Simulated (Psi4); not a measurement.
# GeSiH6 (SMILES [SiH3][GeH3]) at CCSD/cc-pVDZ

Aim: the energy change on altering one bond length of GeSiH6 at CCSD/cc-pVDZ, from 2 runs. 

The results are computed with Psi4 1.11.

4 further runs of the same task are left out: 2 that didn't finish, 2 set aside as unsound or not needed.

## (1) The system as given

GeSiH6 has 8 atoms, charge 0, and is taken as a singlet. As SMILES, `[SiH3][GeH3]`. Geometry: relaxed at PBE0-D4/def2-TZVP.

Bond lengths: Si1–Ge2 2.378 Å, Si1–H3 1.487 Å, Si1–H4 1.487 Å, Si1–H5 1.487 Å, Ge2–H6 1.538 Å, Ge2–H7 1.538 Å, Ge2–H8 1.538 Å. Some angles: Si1–Ge2–H6 110.6°, Si1–Ge2–H7 110.6°, Si1–Ge2–H8 110.6°, Ge2–Si1–H3 110.1°, Ge2–Si1–H4 110.1°, Ge2–Si1–H5 110.1°, H6–Ge2–H7 108.3°, H6–Ge2–H8 108.3°, H7–Ge2–H8 108.3°, H3–Si1–H4 108.8°.

## (2) The energy at CCSD/cc-pVDZ

geh6si.xyz reads:

```xyz
8
GeH6Si
Si    -0.516700     0.386500    -1.010200
Ge     0.529700    -0.393800     0.977400
H     -1.894900     0.857200    -0.710900
H     -0.590800    -0.708400    -2.013300
H      0.260800     1.514500    -1.587400
H      0.619100     0.733600     2.019400
H      1.954300    -0.890500     0.679100
H     -0.269300    -1.556200     1.590100
```

geh6si_ase.py reads:

```python
import numpy as np
from ase.calculators.psi4 import Psi4
from ase.io import read

a = read('geh6si.xyz')
calc = Psi4(atoms=a, method='ccsd', basis='cc-pVDZ', memory='1600MB', num_threads=1, charge=0, multiplicity=1, label='psi4-calc')
calc.psi4.set_options({'puream': True, 'e_convergence': 1e-09, 'd_convergence': 1e-08, 'scf_type': 'pk', 'num_frozen_docc': 14})
a.calc = calc

print(f'energy: {a.get_potential_energy():.6f} eV')
```

The run is started by

```sh
python geh6si_ase.py
```

psi4-calc.dat:

```text
[...]
  Running in c1 symmetry.
[...]
  Nuclear repulsion =  172.848354194366692
[...]
  Multiplicity = 1
[...]
  Nalpha       = 26
  Nbeta        = 26
[...]
    Number of basis functions: 75
[...]
   @RHF iter   1: -2367.04641165686417   -3.80396e+00   1.49042e-02 DIIS/ADIIS
[...]
   @RHF iter  10: -2367.74435256344168   -6.36646e-12   3.25526e-09 DIIS
[...]
    Orbital Energies [Eh]
    ---------------------
    Doubly Occupied:
       1A   -405.283952     2A    -68.782720     3A    -52.186973
       4A    -46.275756     5A    -46.275645     6A    -46.275644
       7A     -7.203829     8A     -6.133731     9A     -5.178458
      10A     -5.178458    11A     -5.178285    12A     -4.239493
      13A     -4.239446    14A     -4.239445    15A     -1.645560
      16A     -1.645558    17A     -1.644256    18A     -1.641657
      19A     -1.641655    20A     -0.764235    21A     -0.683023
      22A     -0.495509    23A     -0.495482    24A     -0.462466
      25A     -0.462440    26A     -0.398739
[...]
  @RHF Final Energy: -2367.74435256344168
   => Energetics <=
    Nuclear Repulsion Energy =            172.8483541943666921
    One-Electron Energy =               -3643.8805848132528808
    Two-Electron Energy =                1103.2878780554442528
    Total Energy =                      -2367.7443525634421349
[...]
 Multipole Moments:
 ------------------------------------------------------------------------------------
     Multipole            Electronic (a.u.)      Nuclear  (a.u.)        Total (a.u.)
 ------------------------------------------------------------------------------------
 L = 1.  Multiply by 2.5417464519 to convert [e a0] to [Debye]
 Dipole X            :          4.0220165           -4.0468023           -0.0247858
 Dipole Y            :         -3.0016906            3.0197182            0.0180276
 Dipole Z            :          7.6408029           -7.6876906           -0.0468877
 Magnitude           :                                                    0.0560160
[...]
      * MP2 total energy                      = -2367.975886861819617
[...]
      * CCSD total energy                     = -2368.025580264788914
```

The script printed:

```text
energy: -64437.258180 eV
```

Run time: 26 s. Hardware: 1 thread of Intel Xeon 6975P-C (Granite Rapids), shared host; peak memory 0.51 GiB.

## (3) The distorted shape

calc.inp reads:

```
memory 1600 MB

molecule {
  0 1
  Si    -0.905431    -0.177473    -0.721614
  Ge     0.140969    -0.957773     1.265986
  H     -2.283631     0.293227    -0.422314
  H     -0.979531    -1.272373    -1.724714
  H      0.260800     1.514500    -1.587400
  H      0.230369     0.169627     2.307986
  H      1.565569    -1.454473     0.967686
  H     -0.658031    -2.120173     1.878686
  units angstrom
  symmetry c1
  no_reorient
  no_com
}

set basis cc-pVDZ
set puream true
set e_convergence 1e-09
set d_convergence 1e-08
set scf_type pk
set num_frozen_docc 14

result, w = energy('ccsd', return_wfn=True)
print_variables()
```

The run is started by

```sh
psi4 -i calc.inp -o calc.out -n 1
```

calc.out:

```text
[...]
  Running in c1 symmetry.
[...]
  Nuclear repulsion =  170.256902218182489
[...]
  Multiplicity = 1
[...]
  Nalpha       = 26
  Nbeta        = 26
[...]
    Number of basis functions: 75
[...]
   @RHF iter   1: -2366.95694802871458   -3.91336e+00   1.49325e-02 DIIS/ADIIS
[...]
   @RHF iter  10: -2367.66479348393796   -1.40972e-11   5.18796e-09 DIIS
[...]
    Orbital Energies [Eh]
    ---------------------
    Doubly Occupied:
       1A   -405.295202     2A    -68.829150     3A    -52.198120
       4A    -46.286970     5A    -46.286780     6A    -46.286766
       7A     -7.214962     8A     -6.172578     9A     -5.189683
      10A     -5.189473    11A     -5.189435    12A     -4.278178
      13A     -4.278167    14A     -4.277890    15A     -1.656548
      16A     -1.656509    17A     -1.655773    18A     -1.652807
      19A     -1.652734    20A     -0.766833    21A     -0.677706
      22A     -0.509069    23A     -0.482404    24A     -0.471437
      25A     -0.424104    26A     -0.372963
[...]
  @RHF Final Energy: -2367.66479348393796
   => Energetics <=
    Nuclear Repulsion Energy =            170.2569022181824892
    One-Electron Energy =               -3637.9389086550945649
    Two-Electron Energy =                1100.0172129529742051
    Total Energy =                      -2367.6647934839379559
[...]
 Multipole Moments:
 ------------------------------------------------------------------------------------
     Multipole            Electronic (a.u.)      Nuclear  (a.u.)        Total (a.u.)
 ------------------------------------------------------------------------------------
 L = 1.  Multiply by 2.5417464519 to convert [e a0] to [Debye]
 Dipole X            :         18.6872876          -18.9529723           -0.2656847
 Dipole Y            :         67.5880878          -68.0358532           -0.4477653
 Dipole Z            :        -59.8759272           60.1478774            0.2719502
 Magnitude           :                                                    0.5874002
[...]
      * MP2 total energy                      = -2367.899934229541486
[...]
      * CCSD total energy                     = -2367.954948670239901
[...]
```

Run time: 20 s. Hardware: 1 thread of Intel Xeon 6975P-C (Granite Rapids), shared host; peak memory 0.47 GiB.

## (4) What came out

At CCSD/cc-pVDZ, 14 core orbitals frozen:

| quantity | value |
| --- | --- |
| first shape: total energy | -2368.02558 Eh |
| first shape: HOMO energy (Hartree–Fock orbitals) | -10.85 eV |
| first shape: LUMO energy (Hartree–Fock orbitals) | 3.88 eV |
| first shape: HOMO–LUMO gap (Hartree–Fock orbitals) | 14.73 eV |
| first shape: correlation energy (14 core orbitals frozen) | -281.2 mEh |
| first shape: T1 diagnostic | 0.009 |
| distorted shape: total energy | -2367.95495 Eh |
| distorted shape: HOMO energy (Hartree–Fock orbitals) | -10.15 eV |
| distorted shape: LUMO energy (Hartree–Fock orbitals) | 1.65 eV |
| distorted shape: HOMO–LUMO gap (Hartree–Fock orbitals) | 11.80 eV |
| distorted shape: correlation energy (14 core orbitals frozen) | -290.2 mEh |
| distorted shape: T1 diagnostic | 0.013 |
| energy change with the Si1–H5 bond stretched from 1.487 to 2.230 Å | 1.922 eV |

**Reading.** With the Si1–H5 bond stretched from 1.487 to 2.230 Å the energy rises by 1.92 eV (44 kcal/mol). The first shape isn't relaxed at this level, so the change isn't measured from a minimum.
